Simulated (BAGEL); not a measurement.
**GaSiH4OF (SMILES [F][GaH][O][SiH3]) at HF/3-21G (density fitting with cc-pvqz-jkfit)**

Aim: the vertical ionisation energy of GaSiH4OF at HF/3-21G (density fitting with cc-pvqz-jkfit), from 2 runs. 

The results are computed with BAGEL 1.2.2.

4 further runs of the same task are left out: 3 that didn't finish, 1 set aside as unsound or not needed.

### Step 1. The system as given

GaSiH4OF has 8 atoms, charge 0, and is taken as a singlet. As SMILES, `[F][GaH][O][SiH3]`. Geometry: relaxed at PBE0-D4/def2-TZVP. This is one conformer, not always the lowest.

Bond lengths: F1–Ga2 1.751 Å, Ga2–O3 1.763 Å, O3–Si4 1.639 Å, Ga2–H5 1.537 Å, Si4–H6 1.485 Å, Si4–H7 1.487 Å, Si4–H8 1.487 Å. Angles: F1–Ga2–O3 113.0°, Ga2–O3–Si4 138.2°, F1–Ga2–H5 121.9°, O3–Ga2–H5 125.1°, O3–Si4–H6 108.0°, O3–Si4–H7 111.0°, O3–Si4–H8 111.0°, H6–Si4–H7 109.1°, H6–Si4–H8 109.1°, H7–Si4–H8 108.7°.

### Step 2. The energy at HF/3-21G (density fitting with cc-pvqz-jkfit)

hf.json

```json
{ "bagel" : [

{
  "title" : "molecule",
  "basis" : "3-21g",
  "df_basis" : "cc-pvqz-jkfit",
  "angstrom" : true,
  "geometry" : [
    { "atom" : "F", "xyz" : [    0.857100,    1.472000,    1.846200 ] },
    { "atom" : "Ga", "xyz" : [    1.323900,    1.220200,    0.177500 ] },
    { "atom" : "O", "xyz" : [    0.322200,    0.024800,   -0.644000 ] },
    { "atom" : "Si", "xyz" : [   -0.952800,   -0.945800,   -0.299100 ] },
    { "atom" : "H", "xyz" : [    2.493100,    1.984200,   -0.463100 ] },
    { "atom" : "H", "xyz" : [   -1.287500,   -1.717200,   -1.523200 ] },
    { "atom" : "H", "xyz" : [   -0.618600,   -1.894300,    0.796900 ] },
    { "atom" : "H", "xyz" : [   -2.137300,   -0.143800,    0.108800 ] }
  ]
},
{ "title" : "hf", "charge" : 0 },
{ "title" : "print", "file" : "orbitals.molden", "orbitals" : true }

]}
```

Run with:

```
$ BAGEL_NUM_THREADS=1 BAGEL hf.json > hf.out
```

Standard output:

```text
* using 1 threads per process

  ===============================================================
  ===============================================================

  *** Geometry ***

  { "atom" : "F", "xyz" : [      1.619684,      2.781677,      3.488812 ] },
  { "atom" : "Ga", "xyz" : [      2.501808,      2.305844,      0.335426 ] },
  { "atom" : "O", "xyz" : [      0.608870,      0.046865,     -1.216984 ] },
  { "atom" : "Si", "xyz" : [     -1.800531,     -1.787303,     -0.565217 ] },
  { "atom" : "H", "xyz" : [      4.711276,      3.749595,     -0.875132 ] },
  { "atom" : "H", "xyz" : [     -2.433022,     -3.245038,     -2.878431 ] },
  { "atom" : "H", "xyz" : [     -1.168985,     -3.579708,      1.505923 ] },
  { "atom" : "H", "xyz" : [     -4.038912,     -0.271743,      0.205602 ] },

  Number of auxiliary basis functions:      782

  Since a DF basis is specified, we compute 2- and 3-index integrals:
    o Being stored without compression. Storage requirement is 0.023 GB

  Number of basis functions:       61
  Number of electrons      :       66

    * METHOD: MOLECULE                             0.44

  *** RHF ***

  === Nuclear Repulsion ===
   350.5436075742

      * DIIS with orbital gradients will be used.

  === RHF iteration (3-21g) ===
      0      -2376.80248067          0.02849389           0.09
      1      -2376.94992813          0.01969855           0.09
      2      -2377.04501847          0.00142204           0.09
      3      -2377.04595248          0.00072651           0.09
      4      -2377.04611542          0.00010480           0.08
      5      -2377.04612462          0.00002731           0.08
      6      -2377.04612542          0.00000503           0.08
      7      -2377.04612544          0.00000136           0.08
      8      -2377.04612544          0.00000065           0.08
      9      -2377.04612544          0.00000016           0.08
     10      -2377.04612544          0.00000004           0.08
     11      -2377.04612544          0.00000002           0.08
     12      -2377.04612544          0.00000001           0.08
    * SCF iteration converged.

    * Permanent dipole moment:
           (   -0.353869,    -0.142887,     0.420847) a.u.

    * METHOD: HF                                   1.27

    * METHOD: PRINT                                0.00

  ===============================================================
```

Run time: 2 s. Hardware: 1 thread of Intel Xeon 6975P-C (Granite Rapids), shared host; peak memory 0.14 GiB.

### Step 3. The doublet cation at the same level

input.json

```json
{ "bagel" : [

{
  "title" : "molecule",
  "basis" : "3-21g",
  "df_basis" : "cc-pvqz-jkfit",
  "angstrom" : "true",
  "geometry" : [
    { "atom" : "F", "xyz" : [       0.857100,       1.472000,       1.846200 ] },
    { "atom" : "Ga", "xyz" : [       1.323900,       1.220200,       0.177500 ] },
    { "atom" : "O", "xyz" : [       0.322200,       0.024800,      -0.644000 ] },
    { "atom" : "Si", "xyz" : [      -0.952800,      -0.945800,      -0.299100 ] },
    { "atom" : "H", "xyz" : [       2.493100,       1.984200,      -0.463100 ] },
    { "atom" : "H", "xyz" : [      -1.287500,      -1.717200,      -1.523200 ] },
    { "atom" : "H", "xyz" : [      -0.618600,      -1.894300,       0.796900 ] },
    { "atom" : "H", "xyz" : [      -2.137300,      -0.143800,       0.108800 ] }
  ]
},

{
  "title" : "uhf",
  "charge" : 1,
  "nopen" : 1
},

{
  "title" : "print",
  "file" : "orbitals.molden",
  "orbitals" : "true"
}

]}
```

Run with:

```
$ BAGEL_NUM_THREADS=1 BAGEL input.json > input.out
```

Standard output:

```text
* using 1 threads per process

  ===============================================================
  ===============================================================

  *** Geometry ***

  { "atom" : "F", "xyz" : [      1.619684,      2.781677,      3.488812 ] },
  { "atom" : "Ga", "xyz" : [      2.501808,      2.305844,      0.335426 ] },
  { "atom" : "O", "xyz" : [      0.608870,      0.046865,     -1.216984 ] },
  { "atom" : "Si", "xyz" : [     -1.800531,     -1.787303,     -0.565217 ] },
  { "atom" : "H", "xyz" : [      4.711276,      3.749595,     -0.875132 ] },
  { "atom" : "H", "xyz" : [     -2.433022,     -3.245038,     -2.878431 ] },
  { "atom" : "H", "xyz" : [     -1.168985,     -3.579708,      1.505923 ] },
  { "atom" : "H", "xyz" : [     -4.038912,     -0.271743,      0.205602 ] },

  Number of auxiliary basis functions:      782

  Since a DF basis is specified, we compute 2- and 3-index integrals:
    o Being stored without compression. Storage requirement is 0.023 GB

  Number of basis functions:       61
  Number of electrons      :       66

    * METHOD: MOLECULE                             0.42

  *** Open-shell HF ***

  === Nuclear Repulsion ===
   350.5436075742

      * DIIS with orbital gradients will be used.

  === UHF iteration (3-21g) ===
      0      -2376.36226829          0.05594217           0.17
      1      -2376.50513353          0.04641368           0.16
      2      -2376.56781256          0.03484684           0.16
      3      -2376.64814048          0.00396275           0.17
      4      -2376.65300635          0.00321171           0.17
      5      -2376.65863562          0.00334198           0.17
      6      -2376.66277646          0.00326336           0.16
      7      -2376.62186779          0.02291114           0.16
      8      -2376.67889091          0.00293452           0.18
      9      -2376.67181258          0.00470182           0.16
     10      -2376.67997064          0.00122855           0.17
     11      -2376.68044606          0.00058336           0.17
     12      -2376.68052968          0.00006334           0.16
     13      -2376.68057601          0.00001579           0.17
     14      -2376.68058482          0.00001773           0.17
     15      -2376.68058567          0.00000502           0.17
     16      -2376.68058573          0.00000137           0.17
     17      -2376.68058575          0.00000103           0.17
     18      -2376.68058575          0.00000099           0.17
     19      -2376.68058575          0.00000099           0.17
     20      -2376.68058576          0.00000098           0.16
     21      -2376.68058576          0.00000098           0.16
     22      -2376.68058577          0.00000098           0.16
     23      -2376.68058578          0.00000097           0.17
     24      -2376.68058581          0.00000095           0.17
     25      -2376.68058587          0.00000091           0.16
     26      -2376.68058601          0.00000094           0.16
     27      -2376.68058599          0.00000088           0.16
     28      -2376.68058604          0.00000091           0.16
     29      -2376.68058603          0.00000084           0.16
     30      -2376.68058623          0.00000158           0.16
     31      -2376.68058629          0.00000073           0.17
     32      -2376.68058636          0.00000115           0.17
     33      -2376.68058633          0.00000048           0.16
     34      -2376.68058636          0.00000116           0.17
     35      -2376.68058634          0.00000042           0.16
     36      -2376.68058636          0.00000036           0.17
     37      -2376.68058638          0.00000027           0.17
     38      -2376.68058639          0.00000024           0.17
     39      -2376.68058640          0.00000022           0.16
     40      -2376.68058641          0.00000021           0.17
     41      -2376.68058641          0.00000020           0.17
     42      -2376.68058641          0.00000018           0.16
     43      -2376.68058642          0.00000016           0.16
     44      -2376.68058642          0.00000015           0.17
     45      -2376.68058642          0.00000013           0.17
     46      -2376.68058643          0.00000011           0.17
     47      -2376.68058643          0.00000008           0.17
     48      -2376.68058643          0.00000006           0.17
     49      -2376.68058643          0.00000003           0.17
     50      -2376.68058643          0.00000002           0.17
     51      -2376.68058643          0.00000001           0.16
    * SCF iteration converged.

    * S^2 (UHF) is 0.7625

    * Permanent dipole moment:
           (    0.512495,     0.953779,     1.265233) a.u.

    * METHOD: UHF                                  8.81

    * METHOD: PRINT                                0.00

  ===============================================================
```

Wall time 9.6 s (1 thread of Intel Xeon 6975P-C (Granite Rapids), shared host); peak memory 0.14 GiB.

### Step 4. What came out

At HF/3-21G (density fitting with cc-pvqz-jkfit):

```
                                          quantity           value
                    singlet GaSiH4OF: total energy  -2377.04613 Eh
                   singlet GaSiH4OF: dipole moment          1.44 D
                     singlet GaSiH4OF: HOMO energy       -12.02 eV
                     singlet GaSiH4OF: LUMO energy         1.76 eV
                   singlet GaSiH4OF: HOMO–LUMO gap        13.78 eV
                      doublet cation: total energy  -2376.68059 Eh
                              doublet cation: ⟨S²⟩           0.762
vertical ionisation energy (to the doublet cation)        9.947 eV
```

**Reading.** Removing an electron at fixed nuclei costs 9.95 eV (960 kJ/mol). −ε(HOMO) before ionisation, 12.02 eV, is 2.07 eV above this ionisation energy.
